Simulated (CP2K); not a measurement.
# BBrCl2 (SMILES ClB(Cl)Br): BLYP-D3(BJ)/DZVP-MOLOPT-SR-GTH (core potential)

What is the vertical singlet–triplet gap of BBrCl2 at BLYP-D3(BJ)/DZVP-MOLOPT-SR-GTH (core potential)? 

The calculation is run with CP2K 2026.2.

1 further run of the same task is left out (set aside as unsound or not needed).

### Step 1. The molecule

The species is BBrCl2 (4 atoms), meant as a singlet with charge 0. As SMILES, `ClB(Cl)Br`. Geometry: relaxed at PBE0-D4/def2-TZVP.

Bond lengths: Cl1–B2 1.735 Å, B2–Cl3 1.735 Å, B2–Br4 1.901 Å. Angles: Cl1–B2–Cl3 120.1°, Cl1–B2–Br4 119.9°, Cl3–B2–Br4 119.9°.

### Step 2. A single-point energy at BLYP-D3(BJ)/DZVP-MOLOPT-SR-GTH (core potential)

Input file mol.inp:

```
&FORCE_EVAL
   METHOD Quickstep
   &DFT
      BASIS_SET_FILE_NAME BASIS_MOLOPT
      POTENTIAL_FILE_NAME GTH_POTENTIALS
      &QS
         METHOD GPW
         EPS_DEFAULT 1.0E-10
      &END QS
      &MGRID
         CUTOFF 400
         REL_CUTOFF 50
         NGRIDS 4
      &END MGRID
      &POISSON
         PERIODIC NONE
         POISSON_SOLVER MULTIPOLE
      &END POISSON
      &SCF
         SCF_GUESS ATOMIC
         EPS_SCF 1.0E-06
         MAX_SCF 100
         ADDED_MOS 5
         &DIAGONALIZATION
            ALGORITHM STANDARD
         &END DIAGONALIZATION
         &MIXING
            METHOD DIRECT_P_MIXING
            ALPHA 0.4
         &END MIXING
      &END SCF
      &XC
         &XC_FUNCTIONAL BLYP
         &END XC_FUNCTIONAL
         &VDW_POTENTIAL
            POTENTIAL_TYPE PAIR_POTENTIAL
            &PAIR_POTENTIAL
               TYPE DFTD3(BJ)
               PARAMETER_FILE_NAME dftd3.dat
               REFERENCE_FUNCTIONAL BLYP
               R_CUTOFF 15
            &END PAIR_POTENTIAL
         &END VDW_POTENTIAL
      &END XC
      &PRINT
         &MOMENTS
            PERIODIC F
            REFERENCE COM
            MAX_MOMENT 1
         &END MOMENTS
         &MO ON
            ENERGIES T
            OCCUPATION_NUMBERS T
            NDIGITS 6
            &EACH
               QS_SCF 0
            &END EACH
            ADD_LAST NUMERIC
         &END MO
         &HIRSHFELD OFF
         &END HIRSHFELD
      &END PRINT
   &END DFT
   &SUBSYS
      &CELL
         ABC 8.6 9.7 9.7
         PERIODIC NONE
      &END CELL
      &COORD
         SCALED T
         Cl   0.59245349   0.60412887   0.63909278
         B    0.52909302   0.53154124   0.48561856
         Cl   0.57643023   0.36235567   0.44564948
         Br   0.40754651   0.63764433   0.36090722
      &END COORD
      &KIND Cl
         BASIS_SET DZVP-MOLOPT-SR-GTH-q7
         POTENTIAL GTH-BLYP-q7
      &END KIND
      &KIND B
         BASIS_SET DZVP-MOLOPT-SR-GTH-q3
         POTENTIAL GTH-BLYP-q3
      &END KIND
      &KIND Br
         BASIS_SET DZVP-MOLOPT-SR-GTH-q7
         POTENTIAL GTH-BLYP-q7
      &END KIND
   &END SUBSYS
&END FORCE_EVAL

&GLOBAL
   PROJECT_NAME mol
   RUN_TYPE ENERGY
   PRINT_LEVEL MEDIUM
&END GLOBAL
```

The run is started by

```bash
$ OMP_NUM_THREADS=1 cp2k.psmp -i mol.inp -o mol.out
```

Log:

```text
CP2K| version string:                                       CP2K version 2026.2
[...]
 GLOBAL| Method name                                                        CP2K
[...]
 GLOBAL| Run type                                                         ENERGY
[...]
 DFT| Spin restricted Kohn-Sham (RKS) calculation                            RKS
 DFT| Multiplicity                                                             1
[...]
 DFT| Charge                                                                   0
[...]
 FUNCTIONAL| BECKE88:
 FUNCTIONAL| LYP:
[...]
 QS| Method:                                                                 GPW
[...]
 QS| Density cutoff [a.u.]:                                                200.0
[...]
 QS| Relative density cutoff [a.u.]:                                        25.0
[...]
                             - Atoms:                                          4
[...]
                             - Spherical basis functions:                     52
[...]
 Number of electrons:                                                         24
[...]
     1 P_Mix/Diag. 0.40E+00    0.5     1.38606360       -46.1901271102 -4.62E+01
[...]
    13 DIIS/Diag.  0.73E-06    0.6     0.00000081       -46.1492206594 -2.41E-11
  *** SCF run converged in    13 steps ***
[...]
  Overlap energy of the core charge distribution:               0.00000059892357
  Self energy of the core charge distribution:               -101.05967238307160
  Core Hamiltonian energy:                                     23.70793986612399
  Hartree energy:                                              40.56855584164661
  Exchange-correlation energy:                                 -9.35450393293767
  Dispersion energy:                                           -0.01154065008048
  Total energy:                                               -46.14922065939560
[...]
                     Mulliken Population Analysis
 #  Atom  Element  Kind  Atomic population                           Net charge
       1     Cl       1          7.021869                             -0.021869
       2     B        2          2.821717                              0.178283
       3     Cl       1          7.021332                             -0.021332
       4     Br       3          7.135082                             -0.135082
 # Total charge                             24.000000                 -0.000000
[...]
  Dipole moment [Debye]
    X=  0.7462064E-01 Y= -0.8288047E-01 Z=  0.8932204E-01  Total=      0.1428840
 ENERGY| Total FORCE_EVAL ( QS ) energy [hartree]            -46.149220659395596
[...]
```

Wall time 8.1 s (1 thread of Arm Neoverse V2, shared host); peak memory 0.69 GiB.

### Step 3. The triplet at the same level

Input file calc.inp:

```
&GLOBAL
   PROJECT_NAME calc
   RUN_TYPE ENERGY
   PRINT_LEVEL MEDIUM
&END GLOBAL

&FORCE_EVAL
   METHOD Quickstep
   &DFT
      BASIS_SET_FILE_NAME BASIS_MOLOPT
      POTENTIAL_FILE_NAME GTH_POTENTIALS
      MULTIPLICITY 3
      LSD T
      ! Quickstep
      &QS
         METHOD GPW
         EPS_DEFAULT 1.0E-10
      &END QS
      ! real-space grids
      &MGRID
         CUTOFF 400
         REL_CUTOFF 50
         NGRIDS 4
      &END MGRID
      ! no periodic images
      &POISSON
         PERIODIC NONE
         POISSON_SOLVER MULTIPOLE
      &END POISSON
      &SCF
         SCF_GUESS ATOMIC
         EPS_SCF 1.0E-06
         MAX_SCF 40
         &OT
            MINIMIZER DIIS
            PRECONDITIONER FULL_SINGLE_INVERSE
         &END OT
         &OUTER_SCF
            EPS_SCF 1.0E-06
            MAX_SCF 5
         &END OUTER_SCF
      &END SCF
      &XC
         &XC_FUNCTIONAL BLYP
         &END XC_FUNCTIONAL
         &VDW_POTENTIAL
            POTENTIAL_TYPE PAIR_POTENTIAL
            &PAIR_POTENTIAL
               TYPE DFTD3(BJ)
               PARAMETER_FILE_NAME dftd3.dat
               REFERENCE_FUNCTIONAL BLYP
               R_CUTOFF 15
            &END PAIR_POTENTIAL
         &END VDW_POTENTIAL
      &END XC
      ! extra output
      &PRINT
         &MOMENTS
            PERIODIC F
            REFERENCE COM
            MAX_MOMENT 1
         &END MOMENTS
         &MO_CUBES
            NLUMO 1
            NHOMO -1
            WRITE_CUBE F
         &END MO_CUBES
         &HIRSHFELD OFF
         &END HIRSHFELD
      &END PRINT
   &END DFT
   ! structure
   &SUBSYS
      ! vacuum box
      &CELL
         ABC 8.6 9.7 9.7
         PERIODIC NONE
      &END CELL
      &COORD
         Cl     5.095100     5.860050     6.199200
         B      4.550200     5.155950     4.710500
         Cl     4.957300     3.514850     4.322800
         Br     3.504900     6.185150     3.500800
      &END COORD
      &KIND Cl
         BASIS_SET DZVP-MOLOPT-SR-GTH-q7
         POTENTIAL GTH-BLYP-q7
      &END KIND
      &KIND B
         BASIS_SET DZVP-MOLOPT-SR-GTH-q3
         POTENTIAL GTH-BLYP-q3
      &END KIND
      &KIND Br
         BASIS_SET DZVP-MOLOPT-SR-GTH-q7
         POTENTIAL GTH-BLYP-q7
      &END KIND
   &END SUBSYS
&END FORCE_EVAL
```

The run is started by

```bash
$ OMP_NUM_THREADS=1 cp2k.psmp -i calc.inp -o calc.out
```

Log:

```text
CP2K| version string:                                       CP2K version 2026.2
[...]
 GLOBAL| Method name                                                        CP2K
[...]
 GLOBAL| Run type                                                         ENERGY
[...]
 DFT| Spin unrestricted (spin-polarized) Kohn-Sham calculation               UKS
 DFT| Multiplicity                                                             3
[...]
 DFT| Charge                                                                   0
[...]
 FUNCTIONAL| BECKE88:
 FUNCTIONAL| LYP:
[...]
 QS| Method:                                                                 GPW
[...]
 QS| Density cutoff [a.u.]:                                                200.0
[...]
 QS| Relative density cutoff [a.u.]:                                        25.0
[...]
                             - Atoms:                                          4
[...]
                             - Spherical basis functions:                     52
[...]
 Number of electrons:                                                         13
[...]
     1 OT DIIS     0.80E-01    1.1     0.07099592       -44.7883328780 -4.48E+01
[...]
    21 OT DIIS     0.80E-01    1.2     0.00000085       -45.9809392504 -6.47E-10
  *** SCF run converged in    21 steps ***
[...]
  Overlap energy of the core charge distribution:               0.00000059892349
  Self energy of the core charge distribution:               -101.05967238307160
  Core Hamiltonian energy:                                     23.87823908167355
  Hartree energy:                                              40.56749061342882
  Exchange-correlation energy:                                 -9.35545651132214
  Dispersion energy:                                           -0.01154065004479
  Total energy:                                               -45.98093925041266
[...]
                     Mulliken Population Analysis
 #  Atom  Element  Kind  Atomic population (alpha,beta) Net charge  Spin moment
       1     Cl       1         3.678097     3.324204    -0.002301     0.353893
       2     B        2         1.902613     1.090659     0.006729     0.811954
       3     Cl       1         3.678149     3.324452    -0.002601     0.353697
       4     Br       3         3.741141     3.260686    -0.001827     0.480456
 # Total charge and spin       13.000000    11.000000     0.000000     2.000000
[...]
  Dipole moment [Debye]
    X= -0.4090348E+00 Y=  0.4001240E+00 Z= -0.4672159E+00  Total=      0.7387147
[...]
 HOMO - LUMO gap [eV] :    0.438864
 ENERGY| Total FORCE_EVAL ( QS ) energy [hartree]            -45.980939250412661
[...]
```

It took 2 min on 1 thread of Arm Neoverse V2, shared host; peak memory 0.88 GiB.

### Step 4. Results

At BLYP-D3(BJ)/DZVP-MOLOPT-SR-GTH (core potential):

```
                                        quantity          value
                           singlet: total energy   -46.14922 Eh
                          singlet: dipole moment         0.14 D
                            singlet: HOMO energy       -6.94 eV
                            singlet: LUMO energy       -2.31 eV
                          singlet: HOMO–LUMO gap        4.62 eV
                      singlet: dispersion energy  -30.30 kJ/mol
                           triplet: total energy   -45.98094 Eh
                          triplet: dipole moment         0.74 D
     triplet: HOMO energy (highest over α and β)       -2.43 eV
                      triplet: dispersion energy  -30.30 kJ/mol
                                   triplet: ⟨S²⟩          2.005
vertical energy of the triplet above the singlet       4.579 eV
```

At this shape the triplet lies 4.58 eV (442 kJ/mol) above the singlet.
